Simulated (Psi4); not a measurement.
# GaHOF (SMILES [OH][Ga][F]): UM06-L/def2-TZVP (sweep point 7)

Aim: the vertical ionisation energy of GaHOF at UM06-L/def2-TZVP (sweep point 7), from 2 runs. Input form: a Python script.

The calculation is run with Psi4 1.11.

4 further runs of the same task are left out: 4 set aside as unsound or not needed.

### 1 Starting point

GaHOF: 4 atoms, total charge 0, spin state doublet. As SMILES, `[OH][Ga][F]`. The shape is that of a PBE0-D4/def2-TZVP optimisation.

Bond lengths: O1–Ga2 1.795 Å, Ga2–F3 1.759 Å, O1–H4 0.961 Å. Angles: O1–Ga2–F3 114.7°, Ga2–O1–H4 113.8°.

### 2 A single-point energy at UM06-L/def2-TZVP (sweep point 7)

The input, run.py:

```python
import psi4

psi4.set_memory('1600 MB')
psi4.set_num_threads(1)
psi4.set_output_file('run.log', False)

molecule = psi4.geometry("""
0 2
O     -1.75461071     0.11565124    -0.62984572
Ga     1.51631624     0.40496831     0.22185385
F      2.74029185    -2.16940559     1.93318983
H     -2.39692862     1.53502453    -1.56355940
units bohr
symmetry c1
""")

psi4.set_options({
    'basis': 'def2-TZVP',
    'reference': 'uks',
    'puream': True,
    'scf_type': 'pk',
    'dft_radial_points': 150,
    'dft_spherical_points': 974,
    'maxiter': 100,
})

e_tot, wfn = psi4.energy('m06-l', return_wfn=True)
print('E =', round(e_tot, 9))
```

Started as:

```console
$ python run.py
```

run.log:

```text
[...]
  Running in c1 symmetry.
[...]
  Nuclear repulsion =  182.368867515126112
[...]
  Multiplicity = 2
[...]
  Nalpha       = 25
  Nbeta        = 24
[...]
    Number of basis functions: 116
[...]
   @UKS iter   1: -2098.64076115609987   -1.60234e+00   2.82617e-02 ADIIS/DIIS
[...]
   @UKS iter  12: -2100.55131918205734   -1.19444e-08   2.60724e-07 DIIS
[...]
   @S^2 Observed:                7.522369535E-01
[...]
    Orbital Energies [Eh]
    ---------------------
    Alpha Occupied:
       1A   -371.909936     2A    -45.810941     3A    -40.467555
       4A    -40.465186     5A    -40.463501     6A    -24.451758
       7A    -18.982945     8A     -5.507099     9A     -3.748664
      10A     -3.742301    11A     -3.738288    12A     -1.112284
      13A     -0.981379    14A     -0.769862    15A     -0.769717
      16A     -0.766979    17A     -0.761526    18A     -0.760609
      19A     -0.475643    20A     -0.401651    21A     -0.350487
      22A     -0.344268    23A     -0.339098    24A     -0.298917
      25A     -0.211574
    Alpha Virtual:
[...]
  @UKS Final Energy: -2100.55131918205734
   => Energetics <=
    Nuclear Repulsion Energy =            182.3688675151261123
    One-Electron Energy =               -3292.5696108938554971
    Two-Electron Energy =                1104.1825171210550707
    DFT Exchange-Correlation Energy =     -94.5330929243828422
    Empirical Dispersion Energy =           0.0000000000000000
    VV10 Nonlocal Energy =                  0.0000000000000000
    Total Energy =                      -2100.5513191820573411
[...]
 Multipole Moments:
 ------------------------------------------------------------------------------------
     Multipole            Electronic (a.u.)      Nuclear  (a.u.)        Total (a.u.)
 ------------------------------------------------------------------------------------
 L = 1.  Multiply by 2.5417464519 to convert [e a0] to [Debye]
 Dipole X            :          3.5451091           -3.6501635           -0.1050544
 Dipole Y            :          0.9767969            0.1154909            1.0922877
 Dipole Z            :          0.5788256           -1.1780786           -0.5992530
 Magnitude           :                                                    1.2502932
[...]
```

On the terminal:

```text
E = -2100.551319182
```

It took 52 s on 1 thread of Intel Xeon 6975P-C (Granite Rapids), shared host; peak memory 0.74 GiB.

### 3 The singlet cation

The input, run.py:

```python
import psi4

psi4.set_memory('1600 MB')
psi4.set_num_threads(1)
psi4.core.set_output_file('run.log', False)

mol = psi4.geometry("""
1 1
O     -1.75461071     0.11565124    -0.62984572
Ga     1.51631624     0.40496831     0.22185385
F      2.74029185    -2.16940559     1.93318983
H     -2.39692862     1.53502453    -1.56355940
units au
symmetry c1
""")

psi4.set_options({
    'basis': 'def2-TZVP',
    'puream': True,
    'scf_type': 'pk',
    'dft_radial_points': 150,
    'dft_spherical_points': 974,
})

result, w = psi4.energy('m06-l', return_wfn=True)
print('E =', round(result, 9))
```

Started as:

```console
$ python run.py
```

run.log:

```text
[...]
  Running in c1 symmetry.
[...]
  Nuclear repulsion =  182.368867515126112
[...]
  Multiplicity = 1
[...]
  Nalpha       = 24
  Nbeta        = 24
[...]
    Number of basis functions: 116
[...]
   @RKS iter   1: -2098.48651760943130   -1.44810e+00   2.75311e-02 ADIIS/DIIS
[...]
   @RKS iter  12: -2100.21525087851433   -2.02222e-08   2.21034e-07 DIIS
[...]
    Orbital Energies [Eh]
    ---------------------
    Doubly Occupied:
       1A   -372.236347     2A    -46.135101     3A    -40.791665
       4A    -40.790304     5A    -40.786572     6A    -24.724988
       7A    -19.265298     8A     -5.829829     9A     -4.069822
      10A     -4.067161    11A     -4.058372    12A     -1.367407
      13A     -1.240390    14A     -1.090527    15A     -1.090217
      16A     -1.084477    17A     -1.078440    18A     -1.076767
      19A     -0.734758    20A     -0.657691    21A     -0.604596
      22A     -0.594506    23A     -0.590073    24A     -0.553194
[...]
  @RKS Final Energy: -2100.21525087851433
   => Energetics <=
    Nuclear Repulsion Energy =            182.3688675151261123
    One-Electron Energy =               -3277.9747270550633402
    Two-Electron Energy =                1089.6033428125153932
    DFT Exchange-Correlation Energy =     -94.2127341510923060
    Empirical Dispersion Energy =           0.0000000000000000
    VV10 Nonlocal Energy =                  0.0000000000000000
    Total Energy =                      -2100.2152508785143254
[...]
 Multipole Moments:
 ------------------------------------------------------------------------------------
     Multipole            Electronic (a.u.)      Nuclear  (a.u.)        Total (a.u.)
 ------------------------------------------------------------------------------------
 L = 1.  Multiply by 2.5417464519 to convert [e a0] to [Debye]
 Dipole X            :          3.6783091           -3.6501635            0.0281457
 Dipole Y            :          1.6818543            0.1154909            1.7973452
 Dipole Z            :          0.2536010           -1.1780786           -0.9244775
 Magnitude           :                                                    2.0213611
[...]
```

On the terminal:

```text
E = -2100.215250879
```

It took 36 s on 1 thread of Intel Xeon 6975P-C (Granite Rapids), shared host; peak memory 0.74 GiB.

### 4 Results

Level: UM06-L/def2-TZVP (sweep point 7).

```
                                          quantity           value
                       doublet GaHOF: total energy  -2100.55132 Eh
                      doublet GaHOF: dipole moment          3.18 D
 doublet GaHOF: HOMO energy (highest over α and β)        -5.76 eV
  doublet GaHOF: LUMO energy (lowest over α and β)        -4.72 eV
                               doublet GaHOF: ⟨S²⟩           0.752
                      singlet cation: total energy  -2100.21525 Eh
                       singlet cation: HOMO energy       -15.05 eV
                       singlet cation: LUMO energy       -12.64 eV
                     singlet cation: HOMO–LUMO gap         2.41 eV
vertical ionisation energy (to the singlet cation)        9.145 eV
```

**Reading.** The vertical ionisation energy comes to 9.14 eV (211 kcal/mol). Only the singlet of the ionised species was computed; a triplet could lie lower.
